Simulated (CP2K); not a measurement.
# C3H8BN (SMILES C=NB(C)C): PM6, part 2 of 2

CP2K 2026.2. The steps go on from the part before.

**3. The distorted shape**

run.inp

```
&GLOBAL
  PROJECT_NAME run
  RUN_TYPE ENERGY_FORCE
  PRINT_LEVEL MEDIUM
&END GLOBAL

&FORCE_EVAL
  METHOD QS
  &DFT
    ! Quickstep
    &QS
      METHOD PM6
      EPS_DEFAULT 1.0E-10
      &SE
        &COULOMB
          CUTOFF [angstrom] 50
          RC_RANGE [angstrom] 0
        &END COULOMB
        &EXCHANGE
          CUTOFF [angstrom] 50
          RC_RANGE [angstrom] 0
        &END EXCHANGE
      &END SE
    &END QS
    ! isolated system
    &POISSON
      PERIODIC NONE
      POISSON_SOLVER ANALYTIC
    &END POISSON
    ! self-consistent field
    &SCF
      SCF_GUESS ATOMIC
      EPS_SCF 1.0E-06
      MAX_SCF 150
      ADDED_MOS 8
      &DIAGONALIZATION
        ALGORITHM STANDARD
      &END DIAGONALIZATION
      &MIXING
        METHOD DIRECT_P_MIXING
        ALPHA 0.4
      &END MIXING
    &END SCF
    ! extra output
    &PRINT
      &MOMENTS
        PERIODIC F
        REFERENCE COM
        MAX_MOMENT 1
      &END MOMENTS
      &MO ON
        ENERGIES T
        OCCUPATION_NUMBERS T
        NDIGITS 6
        &EACH
          QS_SCF 0
        &END EACH
        ADD_LAST NUMERIC
      &END MO
      &HIRSHFELD OFF
      &END HIRSHFELD
    &END PRINT
  &END DFT
  &SUBSYS
    &CELL
      ABC 19.9 20.8 19.7
      PERIODIC NONE
    &END CELL
    &COORD
      UNIT bohr
      C      1.7539720     4.0258650    -1.4143334
      N      0.8207496     2.0234545    -0.6414921
      B     -0.2409552    -0.1417937     0.1355255
      C     -2.5993712    -0.0618583     2.0145558
      C      0.8882317    -2.7802671    -0.7928214
      H      3.2748803     4.9718808    -0.4005331
      H      1.0999189     4.9328768    -3.1425257
      H     -4.0626428    -1.3763707     1.4218432
      H     -3.3582890     1.6184937     2.1469367
      H     -2.0140285    -0.6274722     3.9032047
      H      2.6357560    -2.5761011    -1.8521073
      H      1.2547630    -4.0228943     0.8020319
      H     -0.4652279    -3.7445188    -2.0036634
    &END COORD
    &TOPOLOGY
      &CENTER_COORDINATES
      &END CENTER_COORDINATES
    &END TOPOLOGY
  &END SUBSYS
  &PRINT
    &FORCES ON
    &END FORCES
  &END PRINT
&END FORCE_EVAL
```

Command:

```
$ OMP_NUM_THREADS=1 cp2k.psmp -i run.inp > run.out 2>&1
```

The log of the run:

```text
CP2K| version string:                                       CP2K version 2026.2
 CP2K| Input file name                                                   run.inp

 GLOBAL| Basis set file name                                           BASIS_SET
 GLOBAL| Potential file name                                           POTENTIAL
 GLOBAL| Coordinate file name                                      __STD_INPUT__
 GLOBAL| Method name                                                        CP2K
 GLOBAL| Project name                                                        run
 GLOBAL| Run type                                                   ENERGY_FORCE
 GLOBAL| FFT library                                                       FFTW3
 GLOBAL| Diagonalization library                                       ScaLAPACK
 GLOBAL| Global print level                                               MEDIUM
 GLOBAL| Total number of message passing processes                             1
 GLOBAL| Number of threads for this process                                    1
 GLOBAL| CPU model name                          AMD EPYC 7R43 64-Core Processor

 CELL| Volume [angstrom^3]:                                          8154.224000
 CELL| Vector a [angstrom]:      19.900     0.000     0.000   |a| =    19.900000
 CELL| Vector b [angstrom]:       0.000    20.800     0.000   |b| =    20.800000
 CELL| Vector c [angstrom]:       0.000     0.000    19.700   |c| =    19.700000
 CELL| Angle (b,c), alpha [degree]:                                    90.000000
 CELL| Angle (a,c), beta  [degree]:                                    90.000000
 CELL| Angle (a,b), gamma [degree]:                                    90.000000
 CELL| Numerically orthorhombic:                                             YES
 CELL| Periodicity                                                          NONE

 GENERATE|  Preliminary Number of Bonds generated:                             0
 GENERATE|  Achieved consistency in connectivity generation.

                                   2008 - 2015

 SEMIEMPIRICAL|                             Coulomb Integral cutoff/taper values
 SEMIEMPIRICAL| Cutoff [a.u.]                                             94.486
 SEMIEMPIRICAL| Taper  [a.u.]                                             94.486
 SEMIEMPIRICAL| Range  [a.u.]                                              0.000

 SEMIEMPIRICAL|                            Exchange Integral cutoff/taper values
 SEMIEMPIRICAL| Cutoff [a.u.]                                             94.486
 SEMIEMPIRICAL| Taper  [a.u.]                                             94.486
 SEMIEMPIRICAL| Range  [a.u.]                                              0.000

 ATOMIC KIND INFORMATION

  1. Atomic kind: C                                     Number of atoms:       3

     Orbital Basis Set                                             Carbon_STO-6G

       Number of orbital shell sets:                                           2
       Number of orbital shells:                                               2
       Number of primitive Cartesian functions:                               12
       Number of Cartesian basis functions:                                    4
       Number of spherical basis functions:                                    4
       Norm type:                                                              2

     AE Potential information for                                         Carbon
       Gaussian exponent of the core charge distribution:               3.373250
       Electronic configuration (s p d ...):                       2   2   0   0

  2. Atomic kind: N                                     Number of atoms:       1

     Orbital Basis Set                                           Nitrogen_STO-6G

       Number of orbital shell sets:                                           2
       Number of orbital shells:                                               2
       Number of primitive Cartesian functions:                               12
       Number of Cartesian basis functions:                                    4
       Number of spherical basis functions:                                    4
       Norm type:                                                              2

     AE Potential information for                                       Nitrogen
       Gaussian exponent of the core charge distribution:               3.555556
       Electronic configuration (s p d ...):                       2   3   0   0

  3. Atomic kind: B                                     Number of atoms:       1

     Orbital Basis Set                                              Boron_STO-6G

       Number of orbital shell sets:                                           2
       Number of orbital shells:                                               2
       Number of primitive Cartesian functions:                               12
       Number of Cartesian basis functions:                                    4
       Number of spherical basis functions:                                    4
       Norm type:                                                              2

     AE Potential information for                                          Boron
       Gaussian exponent of the core charge distribution:               2.974420
       Electronic configuration (s p d ...):                       2   1   0   0

  4. Atomic kind: H                                     Number of atoms:       8

     Orbital Basis Set                                           Hydrogen_STO-6G

       Number of orbital shell sets:                                           1
       Number of orbital shells:                                               1
       Number of primitive Cartesian functions:                                6
       Number of Cartesian basis functions:                                    1
       Number of spherical basis functions:                                    1
       Norm type:                                                              2

     AE Potential information for                                       Hydrogen
       Gaussian exponent of the core charge distribution:              12.500000
       Electronic configuration (s p d ...):                       1   0   0   0

 MOLECULE KIND INFORMATION

 All atoms are their own molecule, skipping detailed information

 TOTAL NUMBERS AND MAXIMUM NUMBERS

  Total number of            - Atomic kinds:                                   4
                             - Atoms:                                         13
                             - Shell sets:                                    18
                             - Shells:                                        18
                             - Primitive Cartesian functions:                108
                             - Cartesian basis functions:                     28
                             - Spherical basis functions:                     28

  Maximum angular momentum of the orbital basis functions:                     1

 MODULE QUICKSTEP: ATOMIC COORDINATES IN ANGSTROM

   Atom Kind Element         X             Y             Z       Z(eff)     Mass
      1    1 C     6     11.086595     12.279305      8.900300   4.0000  12.0107
      2    2 N     7     10.592755     11.219675      9.309270   5.0000  14.0067
      3    3 B     5     10.030925     10.073875      9.720450   3.0000  10.8110
      4    1 C     6      8.782905     10.116175     10.714790   4.0000  12.0107
      5    1 C     6     10.628465      8.677655      9.229190   4.0000  12.0107
      6    4 H     1     11.891425     12.779915      9.436780   1.0000   1.0079
[... 5 lines of this table left out ...]
     12    4 H     1     10.822425      8.020085     10.073150   1.0000   1.0079
     13    4 H     1      9.912245      8.167395      8.588440   1.0000   1.0079

 SCF PARAMETERS         Density guess:                                    ATOMIC
                        --------------------------------------------------------
                        max_scf:                                             150
                        max_scf_history:                                       0
                        max_diis:                                              4
                        --------------------------------------------------------
                        eps_scf:                                        1.00E-06
                        eps_scf_history:                                0.00E+00
                        eps_diis:                                       1.00E-01
                        eps_eigval:                                     1.00E-05
                        --------------------------------------------------------
                        level_shift [a.u.]:                             0.000000
                        added MOs                                         8    0
                        --------------------------------------------------------
                        Mixing method:                           DIRECT_P_MIXING
                        --------------------------------------------------------
                        No outer SCF

 PW_GRID| Information for grid number                                          1
 PW_GRID| Cutoff [a.u.]                                                      1.0
 PW_GRID| spherical cutoff:                                                   NO
 PW_GRID|   Bounds   1             -9       8                Points:          18
 PW_GRID|   Bounds   2             -9       8                Points:          18
 PW_GRID|   Bounds   3             -9       8                Points:          18
 PW_GRID| Volume element (a.u.^3)   9.435         Volume (a.u.^3)     55027.4318
 PW_GRID| Grid span                                                    FULLSPACE

 POISSON| Solver                                                        ANALYTIC
 POISSON| Periodicity                                                       NONE

 Extrapolation method: initial_guess

 Number of electrons:                                                         28
 Number of occupied orbitals:                                                 14
 Number of molecular orbitals:                                                22

 Number of orbital functions:                                                 28
 Number of independent orbital functions:                                     28

 SCF WAVEFUNCTION OPTIMIZATION

  Step     Update method      Time    Convergence         Total energy    Change
  ------------------------------------------------------------------------------
     1 P_Mix/Diag. 0.40E+00    0.0     0.75743705       -17.6464244780 -1.76E+01
     2 P_Mix/Diag. 0.40E+00    0.0     0.45996350       -20.4150546969 -2.77E+00
     3 P_Mix/Diag. 0.40E+00    0.0     0.27790777       -22.4734353297 -2.06E+00
     4 P_Mix/Diag. 0.40E+00    0.0     0.16767977       -23.8542561577 -1.38E+00
     5 P_Mix/Diag. 0.40E+00    0.0     0.10112164       -24.7362889914 -8.82E-01
     6 P_Mix/Diag. 0.40E+00    0.0     0.06097025       -25.2852799292 -5.49E-01
     7 DIIS/Diag.  0.50E-02    0.0     0.04756964       -25.6220546825 -3.37E-01
     8 DIIS/Diag.  0.68E-03    0.0     0.00510585       -26.1391939177 -5.17E-01
     9 DIIS/Diag.  0.10E-02    0.0     0.01827422       -26.1391812997  1.26E-05
    10 DIIS/Diag.  0.44E-02    0.0     0.02092669       -26.1387542108  4.27E-04
    11 DIIS/Diag.  0.81E-03    0.0     0.00252851       -26.1391977130 -4.44E-04
    12 DIIS/Diag.  0.53E-04    0.0     0.00016409       -26.1392039364 -6.22E-06
    13 DIIS/Diag.  0.22E-04    0.0     0.00006598       -26.1392039721 -3.57E-08
    14 DIIS/Diag.  0.64E-05    0.0     0.00002690       -26.1392039780 -5.87E-09
    15 DIIS/Diag.  0.88E-06    0.0     0.00000475       -26.1392039786 -6.42E-10
    16 DIIS/Diag.  0.23E-06    0.0     0.00000092       -26.1392039786 -2.31E-11

  *** SCF run converged in    16 steps ***

  Core-core repulsion energy [eV]:                           1963.97114456446275
  Core Hamiltonian energy [eV]:                             -1124.30998950596904
  Two-electron integral energy [eV]:                        -3101.89013645233035
  Electronic energy [eV]:                                   -2675.25505773213445

  Total energy [eV]:                                         -711.28391316767159

  Atomic reference energy [eV]:                               711.15950896946572
  Heat of formation [kcal/mol]:                                -2.86882919051087

 MO| EIGENVALUES AND OCCUPATION NUMBERS
 MO|
 MO|  Index      Eigenvalue [a.u.]        Eigenvalue [eV]             Occupation
 MO|      1              -1.155138             -31.432894               2.000000
 MO|      2              -0.934113             -25.418496               2.000000
 MO|      3              -0.889160             -24.195278               2.000000
 MO|      4              -0.840483             -22.870717               2.000000
 MO|      5              -0.643404             -17.507900               2.000000
 MO|      6              -0.604077             -16.437766               2.000000
[... 14 lines of this table left out ...]
 MO|     21               0.201013               5.469849               0.000000
 MO|     22               0.232795               6.334668               0.000000
 MO| Sum:                                                              28.000000
 MO| E(Fermi):           -0.352167 a.u.         -9.582962 eV
 MO| Band gap:            0.380892 a.u.         10.364596 eV

 POPULATION ANALYSIS

  # Atom   Element   Kind        Atomic population                    Net charge
       1      C         1                 4.104205                     -0.104205
       4      C         1                 4.530903                     -0.530903
       5      C         1                 4.526048                     -0.526048
       2      N         2                 5.219278                     -0.219278
       3      B         3                 2.799797                      0.200203
       6      H         4                 0.856185                      0.143815
[... 5 lines of this table left out ...]
      12      H         4                 0.847390                      0.152610
      13      H         4                 0.847379                      0.152621
 # Total charge                          28.000000                      0.000000

 SE_DIPOLE| Dipole type                                             non-periodic
 SE_DIPOLE| Moment [a.u.]          -0.23261879      -0.43445710       0.18262604
 SE_DIPOLE| Moment [Debye]         -0.59125794      -1.10427970       0.46418904
 SE_DIPOLE| Derivative [a.u.]       0.00000000       0.00000000       0.00000000

 ENERGY| Total FORCE_EVAL ( QS ) energy [hartree]            -26.139203978643771

 FORCES| Atomic forces [hartree/bohr]
 FORCES|   Atom     x               y               z               |f|
 FORCES|      1  9.89373832E-03  2.13859796E-02 -8.55289536E-03   2.50678719E-02
 FORCES|      2 -7.29299917E-03 -1.63667234E-02  7.06188985E-03   1.92594849E-02
 FORCES|      3 -8.56991033E-03 -2.55505879E-02  6.81289214E-03   2.77973273E-02
 FORCES|      4  2.06425962E-02 -4.61578403E-02 -2.42257571E-03   5.06214567E-02
 FORCES|      5  1.39862078E-03 -1.59573734E-04 -1.54640776E-03   2.09116734E-03
 FORCES|      6  4.60829548E-03  6.11771869E-03 -2.91894216E-04   7.66472905E-03
[... 6 lines of this table left out ...]
 FORCES|     13 -3.19838503E-03  1.97749299E-03 -6.64806046E-04   3.81865321E-03
 FORCES| Sum     1.06858966E-15 -5.27355937E-16  1.87350135E-16
 FORCES| Total atomic force                                       1.20627038E-15

 MEMORY| Estimated peak process memory [MiB]                                 188

 -------------------------------------------------------------------------------
 ----                             MULTIGRID INFO                            ----
 -------------------------------------------------------------------------------
 total grid count     :          1806              cutoff [a.u.]            1.00

 -------------------------------------------------------------------------------
 -                                                                             -
 -                                T I M I N G                                  -
 -                                                                             -
 -------------------------------------------------------------------------------
 SUBROUTINE                       CALLS  ASD         SELF TIME        TOTAL TIME
                                MAXIMUM       AVERAGE  MAXIMUM  AVERAGE  MAXIMUM
 CP2K                                 1  1.0    0.004    0.004    0.046    0.046
 qs_forces                            1  2.0    0.000    0.000    0.034    0.034
 qs_energies                          1  3.0    0.000    0.000    0.032    0.032
 scf_env_do_scf                       1  4.0    0.000    0.000    0.030    0.030
 scf_env_do_scf_inner_loop           16  5.0    0.001    0.001    0.030    0.030
 qs_scf_new_mos                      16  6.0    0.000    0.000    0.022    0.022
 calculate_dm_sparse                 16  7.0    0.000    0.000    0.012    0.012
 cp_dbcsr_plus_fm_fm_t               16  8.0    0.000    0.000    0.012    0.012
 dbcsr_multiply_generic              16  9.0    0.000    0.000    0.009    0.009
 rebuild_ks_matrix                   17  6.8    0.000    0.000    0.007    0.007
 build_se_fock_matrix                17  7.8    0.000    0.000    0.007    0.007
 qs_ks_update_qs_env                 16  6.0    0.000    0.000    0.007    0.007
 qs_init_subsys                       1  2.0    0.001    0.001    0.005    0.005
 build_fock_matrix_coulomb           17  8.8    0.002    0.002    0.005    0.005
 make_m2s                            32 10.0    0.000    0.000    0.005    0.005
 -------------------------------------------------------------------------------

 -------------------------------------------------------------------------------
```

It took 1.1 s on 1 thread of AMD EPYC 7R43 (Zen 3), shared host; peak memory 0.18 GiB.

**4. Outcome**

The summary covers parts 1 to 2.

Level: PM6.

| quantity | value |
| --- | --- |
| first shape: total energy | -26.14558 Eh |
| first shape: dipole moment | 1.36 D |
| first shape: HOMO energy | -9.57 eV |
| first shape: LUMO energy | 0.79 eV |
| first shape: HOMO–LUMO gap | 10.37 eV |
| first shape: heat of formation at this unrelaxed shape | -6.9 kcal/mol |
| first shape: largest force on an atom | 1.424 eV/Å |
| distorted shape: total energy | -26.13920 Eh |
| distorted shape: dipole moment | 1.34 D |
| distorted shape: HOMO energy | -9.58 eV |
| distorted shape: LUMO energy | 0.78 eV |
| distorted shape: HOMO–LUMO gap | 10.36 eV |
| distorted shape: heat of formation at this unrelaxed shape | -2.9 kcal/mol |
| distorted shape: largest force on an atom | 3.246 eV/Å |
| energy change with the C4–H9 bond shortened from 1.087 to 0.978 Å | 0.174 eV |

**Reading.** With the C4–H9 bond shortened from 1.087 to 0.978 Å the energy rises by 0.17 eV (16.8 kJ/mol). The first shape isn't relaxed at this level, so the change isn't measured from a minimum. The largest force (first shape) is 1.42 eV/Å: the shape isn't a stationary point for this species at this level.
